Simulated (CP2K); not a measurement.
# MNDO run of SnHSF (SMILES [F][Sn][SH])

What is the vertical electron affinity of SnHSF at MNDO? 

The results are computed with CP2K 2026.2.

2 further runs of the same task are left out: 1 that didn't finish, 1 set aside as unsound or not needed.

### Step 1. The system as given

SnHSF has 4 atoms, charge 0, and is taken as a singlet. As SMILES, `[F][Sn][SH]`. The shape comes from GFN2-xTB, which is rough for such elements, and wasn't checked as a minimum.

Bond lengths: F1–Sn2 2.069 Å, Sn2–S3 2.446 Å, S3–H4 1.326 Å. Angles: F1–Sn2–S3 94.9°, Sn2–S3–H4 93.5°.

### Step 2. A single-point energy at MNDO

The input, qs.inp:

```
&FORCE_EVAL
    METHOD QUICKSTEP
    &DFT
        CHARGE 0
        MULTIPLICITY 1
        ! Quickstep
        &QS
            METHOD MNDO
            EPS_DEFAULT 1.0E-10
            &SE
                &COULOMB
                    CUTOFF [angstrom] 50
                    RC_RANGE [angstrom] 0
                &END COULOMB
                &EXCHANGE
                    CUTOFF [angstrom] 50
                    RC_RANGE [angstrom] 0
                &END EXCHANGE
            &END SE
        &END QS
        ! no periodic images
        &POISSON
            PERIODIC NONE
            POISSON_SOLVER ANALYTIC
        &END POISSON
        &SCF
            SCF_GUESS ATOMIC
            EPS_SCF 1.0E-07
            MAX_SCF 40
            &OT ON
                MINIMIZER CG
                PRECONDITIONER FULL_ALL
            &END OT
            &OUTER_SCF
                EPS_SCF 1.0E-07
                MAX_SCF 5
            &END OUTER_SCF
        &END SCF
        ! extra output
        &PRINT
            &MOMENTS
                PERIODIC F
                REFERENCE COM
                MAX_MOMENT 1
            &END MOMENTS
            &MO_CUBES
                NLUMO 5
                NHOMO -1
                WRITE_CUBE F
            &END MO_CUBES
            &HIRSHFELD OFF
            &END HIRSHFELD
        &END PRINT
    &END DFT
    ! atoms, cell and kinds
    &SUBSYS
        ! box in angstrom
        &CELL
            ABC [angstrom] 19.2 18 17.2
            PERIODIC NONE
        &END CELL
        &COORD
            F      8.012190     8.284430     8.825230
            Sn     9.077940    10.016490     9.206430
            S     11.187810     9.163440     8.309530
            H     10.671300     7.983510     7.993570
        &END COORD
    &END SUBSYS
&END FORCE_EVAL

&GLOBAL
    PROJECT qs
    RUN_TYPE ENERGY
    PRINT_LEVEL MEDIUM
&END GLOBAL
```

The run is started by

```sh
OMP_NUM_THREADS=1 cp2k.psmp -i qs.inp -o qs.out
```

The program printed:

```text
CP2K| version string:                                       CP2K version 2026.2
[...]
 GLOBAL| Method name                                                        CP2K
[...]
 GLOBAL| Run type                                                         ENERGY
[...]
                             - Atoms:                                          4
[...]
                             - Spherical basis functions:                     13
[...]
 Number of electrons:                                                         18
[...]
     1 OT CG       0.15E+00    0.0     0.39882080       -28.1668445983 -2.82E+01
[...]
    36 OT CG       0.11E+00    0.0     0.00000007       -30.0486246768 -7.82E-14
  *** SCF run converged in    36 steps ***
  Core-core repulsion energy [eV]:                            580.68602365683432
  Core Hamiltonian energy [eV]:                             -1383.17322021775703
  Two-electron integral energy [eV]:                          -30.35492776058312
  Electronic energy [eV]:                                   -1398.35068409804853
  Total energy [eV]:                                         -817.66466044121421
  Atomic reference energy [eV]:                               816.01531761564149
  Heat of formation [kcal/mol]:                               -38.03475213380455
[...]
 SE_DIPOLE| Moment [Debye]          1.07230490      -2.53090061      -1.26487849
 SE_DIPOLE| Derivative [a.u.]       0.00000000       0.00000000       0.00000000
 *** WARNING in qs_scf_post_se.F:140 :: Printing of MO cube files not ***
 *** implemented for Semi-Empirical method.                           ***
 ENERGY| Total FORCE_EVAL ( QS ) energy [hartree]            -30.048624676771318
[...]
```

Run time: 0.93 s. Hardware: 1 thread of Arm Neoverse N1, shared host; peak memory 0.14 GiB.

### Step 3. The doublet anion, same level

The input, mol.inp:

```
&GLOBAL
  PROJECT_NAME mol
  RUN_TYPE ENERGY
  PRINT_LEVEL MEDIUM
&END GLOBAL

&FORCE_EVAL
  METHOD QS
  &DFT
    CHARGE -1
    MULTIPLICITY 2
    LSD T
    &QS
      METHOD MNDO
      EPS_DEFAULT 1.0E-10
      &SE
        &COULOMB
          CUTOFF [angstrom] 50
          RC_RANGE [angstrom] 0
        &END COULOMB
        &EXCHANGE
          CUTOFF [angstrom] 50
          RC_RANGE [angstrom] 0
        &END EXCHANGE
      &END SE
    &END QS
    &POISSON
      PERIODIC NONE
      POISSON_SOLVER ANALYTIC
    &END POISSON
    &SCF
      SCF_GUESS ATOMIC
      EPS_SCF 1.0E-07
      MAX_SCF 100
      ADDED_MOS 8
      &DIAGONALIZATION
        ALGORITHM STANDARD
      &END DIAGONALIZATION
      &MIXING
        METHOD DIRECT_P_MIXING
        ALPHA 0.4
      &END MIXING
    &END SCF
    &PRINT
      &MOMENTS
        PERIODIC F
        REFERENCE COM
        MAX_MOMENT 1
      &END MOMENTS
      &MO ON
        ENERGIES T
        OCCUPATION_NUMBERS T
        NDIGITS 6
        &EACH
          QS_SCF 0
        &END EACH
        ADD_LAST NUMERIC
      &END MO
      &HIRSHFELD OFF
      &END HIRSHFELD
    &END PRINT
  &END DFT
  &SUBSYS
    &CELL
      ABC 19.2 18 17.2
      PERIODIC NONE
    &END CELL
    &COORD
      F      8.012190     8.284430     8.825230
      Sn     9.077940    10.016490     9.206430
      S     11.187810     9.163440     8.309530
      H     10.671300     7.983510     7.993570
    &END COORD
  &END SUBSYS
&END FORCE_EVAL
```

The run is started by

```sh
OMP_NUM_THREADS=1 cp2k.psmp -i mol.inp -o mol.out
```

The program printed:

```text
CP2K| version string:                                       CP2K version 2026.2
[...]
 GLOBAL| Method name                                                        CP2K
[...]
 GLOBAL| Run type                                                         ENERGY
[...]
 *** WARNING in qs_environment.F:2191 :: More ADDED_MOs requested for beta ***
 *** spin than available.                                                  ***
 *** WARNING in qs_environment.F:2210 :: More added MOs requested than     ***
 *** available. The full set of unoccupied MOs will be used. Use           ***
 *** 'ADDED_MOS -1' to always use all available MOs and to get rid of this ***
[...]
                             - Atoms:                                          4
[...]
                             - Spherical basis functions:                     13
[...]
 Number of electrons:                                                         10
[...]
     1 P_Mix/Diag. 0.40E+00    0.0     0.45642279       -28.0926048051 -2.81E+01
[...]
    20 DIIS/Diag.  0.42E-07    0.0     0.00000005       -30.1120981499  3.55E-15
  *** SCF run converged in    20 steps ***
  Core-core repulsion energy [eV]:                            580.68602365683432
  Core Hamiltonian energy [eV]:                             -1416.21272633014974
  Two-electron integral energy [eV]:                           32.26968237998229
  Electronic energy [eV]:                                   -1400.07788514015851
  Total energy [eV]:                                         -819.39186148332408
  Atomic reference energy [eV]:                               816.01531761564149
  Heat of formation [kcal/mol]:                               -77.86495753642623
[...]
 SE_DIPOLE| Moment [Debye]          0.90614362      -1.65489774      -0.88226798
 SE_DIPOLE| Derivative [a.u.]       0.00000000       0.00000000       0.00000000
 ENERGY| Total FORCE_EVAL ( QS ) energy [hartree]            -30.112098149903549
[...]
```

Wall time 0.44 s (1 thread of Arm Neoverse N1, shared host); peak memory 0.14 GiB.

### Step 4. What came out

Level: MNDO.

```
                                         quantity           value
                      singlet SnHSF: total energy    -30.04862 Eh
                     singlet SnHSF: dipole moment          3.03 D
                 singlet SnHSF: heat of formation  -38.0 kcal/mol
                      doublet anion: total energy    -30.11210 Eh
doublet anion: HOMO energy (highest over α and β)        -1.82 eV
 doublet anion: LUMO energy (lowest over α and β)         5.27 eV
                 doublet anion: heat of formation  -77.9 kcal/mol
vertical electron affinity (to the doublet anion)        1.727 eV
```

**Reading.** At fixed nuclei the extra electron is bound by 1.73 eV (40 kcal/mol). A minimal valence basis can't be trusted even for the sign of an electron affinity.
